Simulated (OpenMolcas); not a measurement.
# Nb⁴⁺ among point charges: CASSCF and CASPT2 levels and susceptibility

Aim: the splitting of the states of Nb⁴⁺ in the field of 8 point charges, its lowest levels with spin-orbit coupling and its magnetic susceptibility.

The numbers are computed with OpenMolcas 26.06 (state-averaged CASSCF and CASPT2, spin-orbit coupling by RASSI with atomic mean-field integrals), except any that are marked as measured or tabulated.

## (1) Starting point

```
Species                           : Nb⁴⁺ (niobium, Z = 41, 37 electrons)
Basis                             : ANO-RCC-VDZP [6s5p3d1f], 43 functions
Scalar Hamiltonian                : DKH2, point nucleus
Inactive shells                   : 1s 2s 2p 3s 3p 3d 4s 4p
Active space                      : 1 electron in 5 orbitals (4d)
Some configurations of this space : 4d
Orbitals                          : optimised for each spin and parity, averaged over all roots
```

The outer shells:

4d
```
4d [↑ ][  ][  ][  ][  ]
```

The ion sits among 8 point charges of -1.2 e arranged as a cube (Oh), 2.15 Å from the ion.

Each step is its own input file, run in one work folder so that later steps find the files of earlier ones. Labels, J, g values, rates, χT and fits are worked out afterwards by a script from the matrices that RASSI stores. The input lists half of the charges; inversion (Group=XYZ) makes the rest.

## (2) One- and two-electron integrals

File a.inp:

```
&GATEWAY
Coord
1

Nb 0.0 0.0 0.0
Basis=ANO-RCC-VDZP
Group=XYZ
NoMove
AngMom=0.0 0.0 0.0
AMFI
XField
4 Angstrom 0
1.241303 1.241303 1.241303 -1.200000
1.241303 1.241303 -1.241303 -1.200000
1.241303 -1.241303 1.241303 -1.200000
1.241303 -1.241303 -1.241303 -1.200000
&SEWARD
```

Started as:

```bash
OMP_NUM_THREADS=1 MOLCAS_MEM=1689 MOLCAS_PROJECT=a pymolcas a.inp > a.log
```

Log:

```text
Basis set label: NB.ANO-RCC...6S5P3D1F.

      Electronic valence basis set:
      ------------------
      Associated Effective Charge  41.000000 au
      Associated Actual Charge     41.000000 au
      Nuclear Model: Point charge

      Shell  nPrim  nBasis  Cartesian Spherical Contaminant
         s      21       6        X
         p      18       5        X
         d      13       3                 X
         f       6       1                 X
                  Relativistic Douglas-Kroll-Hess integrals:
                    - DKH order of Hamiltonian: 2
                    - DKH order of Properties : 0
                  Atomic mean-field integrals
```

## (3) CASSCF: doublets of even parity, 5 roots

File a.inp:

```
&RASSCF
FileOrb=start.orb
Symmetry=1
Spin=2
nActEl=1 0 0
Inactive=9 9
Ras2=5 0
CIRoot=5 5 1
SDav=5
CIMx=300
Iter=120 100
PrWF=0.3
OrbListing=Nothing
MaxOrb=0
>>> COPY $Project.JobIph JOB001
```

start.orb holds the contracted functions of the basis, ordered by shell, or the orbitals of the step before.

Log, cut to the lines that bear on the results:

```text
[...]
      Number of active orbitals                  5
[...]
      Spin quantum number                      0.5
[...]
      Active orbitals                            5   0
[...]
      Number of CSFs                             5
      Number of root(s) required                 5
[...]
      Convergence after  8 iterations
[...]
      Natural orbitals and occupation numbers for root  1
      sym 1:  -0.000000   0.000000   1.000000   0.000000   0.000000
      Natural orbitals and occupation numbers for root  2
      sym 1:   0.000000   1.000000   0.000000   0.000000   0.000000
      Natural orbitals and occupation numbers for root  3
      sym 1:   1.000000  -0.000000   0.000000   0.000000   0.000000
::    RASSCF root number  1 Total energy:  -3823.32214861
::    RASSCF root number  2 Total energy:  -3823.32214861
::    RASSCF root number  3 Total energy:  -3823.29593306
::    RASSCF root number  4 Total energy:  -3823.29593306
::    RASSCF root number  5 Total energy:  -3823.29593306
```

## (4) RASSI: spin-orbit coupling between the states

File a.inp:

```
&RASSI
NrOfJobIphs=1 5
1 2 3 4 5
IphNames
JOB001
EJob
SpinOrbit
DIPRint=1.0
SOCoupling=1000.0
Subsets=2
Property=9
'ANGMOM' 1 'ANGMOM' 2 'ANGMOM' 3 'MLTPL  1' 1 'MLTPL  1' 2 'MLTPL  1' 3
'AMFI' 1 'AMFI' 2 'AMFI' 3
SOProperty=3
'ANGMOM' 1 'ANGMOM' 2 'ANGMOM' 3
```

Started as:

```bash
OMP_NUM_THREADS=1 MOLCAS_MEM=1689 MOLCAS_PROJECT=a pymolcas a.inp > a.log
```

Log, cut to the lines that bear on the results:

```text
SPIN-FREE ENERGIES:
  (Shifted by EMIN (a.u.) =      -3823.3221486061)
 SF State       Relative EMIN(au)   Rel lowest level(eV)    D:o, cm**(-1)      L_eff
     1             0.0000000000        0.0000000000              0.0000         2.0
     2             0.0000000000        0.0000000000              0.0000         2.0
     3             0.0262155458        0.7133613428           5753.6473         2.0
     4             0.0262155458        0.7133613428           5753.6473         2.0
     5             0.0262155458        0.7133613428           5753.6473         2.0
     Dipole printing threshold changed to   1.00000000E+00
Eigenvalues of complex Hamiltonian:
   -----------------------------------
  (Shifted by EMIN (a.u.) =      -3823.3221486061)
 SO State       Relative EMIN(au)   Rel lowest level(eV)    D:o, cm**(-1)     J-value
     1            -0.0006577958        0.0000000000              0.0000         1.4
     2            -0.0006577958        0.0000000000              0.0000         1.4
     3            -0.0006577958        0.0000000000              0.0000         1.7
     4            -0.0006577958        0.0000000000              0.0000         1.6
     5             0.0251605307        0.7025524556           5666.4677         1.6
     6             0.0251605307        0.7025524556           5666.4677         1.5
     7             0.0251605307        0.7025524556           5666.4677         1.7
     8             0.0251605307        0.7025524556           5666.4677         1.8
     9             0.0296411677        0.8244767986           6649.8538         2.0
    10             0.0296411677        0.8244767986           6649.8538         2.0
Weights of the five most important spin-orbit-free states for each spin-orbit state.
[...]
```

These steps took 1.3 s in all on 1 thread of Arm Neoverse V2, shared host.

Spin-free states, with their symmetry labels:

```
state  degeneracy  E (cm-1)  free-ion L (%)
   2E           2         0         D (100)
  2T2           3      5754         D (100)
```

With spin-orbit coupling:

| E (cm-1) | Degeneracy | Label | 2S+1 | g |
| --- | --- | --- | --- | --- |
| 0.0 | 4 | Γ8 | 2 |  |
| 5666 | 4 | Γ8 | 2 |  |
| 6650 | 2 | Γ7 | 2 | 2.00 2.00 2.00 |

Principal g values are given for doublets only; a zero marks a field direction without first-order Zeeman splitting.

Powder χT (cm³ K/mol): 0.22 at 2 K, 0.22 at 5 K, 0.22 at 10 K, 0.22 at 20 K, 0.23 at 50 K, 0.24 at 100 K, 0.24 at 150 K, 0.25 at 200 K, 0.26 at 250 K, 0.27 at 300 K.

A ligand-field fit to the states below 45000 cm-1 gives 10Dq = -5754 cm-1, the gap between the two states.

Orbitals of the lowest block (energies include the constant potential of the surroundings):

```
shell     space  energy (hartree)  mean occupation  ⟨r²⟩ (bohr²)
   1s  inactive         -700.6206            2.000       0.00172
   2s  inactive         -100.2081            2.000        0.0292
   2p  inactive          -89.2238            6.000        0.0231
   3s  inactive          -17.3783            2.000         0.222
   3p  inactive          -13.6780            6.000         0.228
   3d  inactive           -7.6072           10.000         0.224
   4s  inactive           -1.9722            2.000          1.50
   4p  inactive           -0.8580            6.000          1.80
   4d      RAS2                              1.000          3.16
```

## (5) CASPT2: IPEA 0.25, imaginary shift 0.1 (closed shells correlated: 4s 4p)

File a.inp:

```
>>> COPY JOB001 $Project.JobIph
&CASPT2
Multistate=5 1 2 3 4 5
NoMult
Frozen=8 6
IPEA=0.25
Imaginary=0.1
MaxIter=60
WThr=0.0 0.3 0.05
PrWF=0.5
NoMix
```

Started as:

```bash
OMP_NUM_THREADS=1 MOLCAS_MEM=1689 MOLCAS_PROJECT=a pymolcas a.inp > a.log
```

Log:

```text
Orbital specifications:
      -----------------------

      Symmetry species                           1   2
                                                ag  au
      Frozen orbitals                            8   6
      Inactive orbitals                          1   3
      Active orbitals                            5   0
      Secondary orbitals                         7  13
      Deleted orbitals                           0   0
      Number of basis functions                 21  22
Type of calculation                        SS-CASPT2
      Fock operator                              state-specific
      IPEA shift                                 0.25
      Real shift                                 0.00
      Imaginary shift                            0.10
      The input orbitals will be transformed to quasi-canonical
Reference energy:       -3823.3221486061
      E2 (Non-variational):      -0.1508497750
      Shift correction:          -0.0000874255
      E2 (Variational):          -0.1509372006
      Total energy:           -3823.4730858067
      Residual norm:              0.0000001099
      Reference weight:           0.96583
      Contributions to the CASPT2 correlation energy
      Active & Virtual Only:         -0.0000000003
      One Inactive Excited:          -0.0324000736
      Two Inactive Excited:          -0.1184497012
Reference energy:       -3823.3221486061
      E2 (Non-variational):      -0.1508733899
      Shift correction:          -0.0000874905
      E2 (Variational):          -0.1509608804
      Total energy:           -3823.4731094865
      Residual norm:              0.0000001153
      Reference weight:           0.96581
      Contributions to the CASPT2 correlation energy
      Active & Virtual Only:         -0.0000000003
      One Inactive Excited:          -0.0324243148
      Two Inactive Excited:          -0.1184490749
::    CASPT2 Root  1     Total energy:  -3823.47308581
::    CASPT2 Root  2     Total energy:  -3823.47310949
::    CASPT2 Root  3     Total energy:  -3823.44657082
::    CASPT2 Root  4     Total energy:  -3823.44657268
::    CASPT2 Root  5     Total energy:  -3823.44657082
```

Time for this run: 0.4 s (1 thread of Arm Neoverse V2, shared host).

SS-CASPT2: lowest energy less the reference's lowest, -0.1509 hartree; reference weights 0.966.

States without spin-orbit coupling:

```
state  degeneracy  E (cm-1)  free-ion L (%)
   2E           2         0         D (100)
  2T2           3      5822         D (100)
```

With spin-orbit coupling:

| E (cm-1) | Degeneracy | Label | 2S+1 | g |
| --- | --- | --- | --- | --- |
| 0 | 4 | Γ8 | 2 |  |
| 5730 | 4 | Γ8 | 2 |  |
| 6720 | 2 | Γ7 | 2 | 2.00 2.00 2.00 |

Powder χT (cm³ K/mol): 0.22 at 2 K, 0.22 at 5 K, 0.22 at 10 K, 0.22 at 20 K, 0.23 at 50 K, 0.24 at 100 K, 0.24 at 150 K, 0.25 at 200 K, 0.26 at 250 K, 0.27 at 300 K.

A ligand-field fit to the states below 45000 cm-1 gives 10Dq = -5822 cm-1, the gap between the two states.

## (6) The methods side by side

A. CASSCF
B. SS-CASPT2, IPEA 0.25, imaginary shift 0.1 (closed shells correlated: 4s 4p)

```
method  ground state  first state of that spin (cm-1)  first gap with spin-orbit (cm-1)  χT at 300 K
     A            2E                         2T2 5754                            5666.5         0.27
     B            2E                         2T2 5822                            5731.2         0.27
```

## (7) Results

| quantity | value |
| --- | --- |
| method | SS-CASPT2, IPEA 0.25, imaginary shift 0.1 (closed shells correlated: 4s 4p) |
| spin-free ground state | 2E, 2-fold in its orbital part |
| first state of the same spin within the active space | 2T2 at 5820 cm⁻¹ |
| lowest level | 4-fold Γ8 |
| next level | 5731.2 cm⁻¹ |
| χT at 300 K | 0.27 cm³ K/mol |
| effective moment at 300 K | 1.47 μB |

Cost by method:

```
                                              method  time of its own steps  time with the reference
                                           A. CASSCF                  1.3 s                    1.3 s
B. SS-CASPT2, IPEA 0.25, imaginary shift 0.1, +4s 4p                  0.4 s                    1.7 s
```

Times are of one thread on a shared host.

The spin-free ground state (2E) comes to 100 % from free-ion D terms and keeps the highest spin of the shell. χT at 300 K is 0.27, against 0.38 cm³ K/mol for the spin alone, so orbital moment lowers it. A ligand-field fit to the states below 45000 cm-1 gives 10Dq = -5822 cm-1, the gap between the two states. An orbital doublet at a regular site is open to a Jahn-Teller distortion, which this geometry leaves out. The field of point charges can differ much from that of real complexes. This is an electrostatic model: the charges have no orbitals.
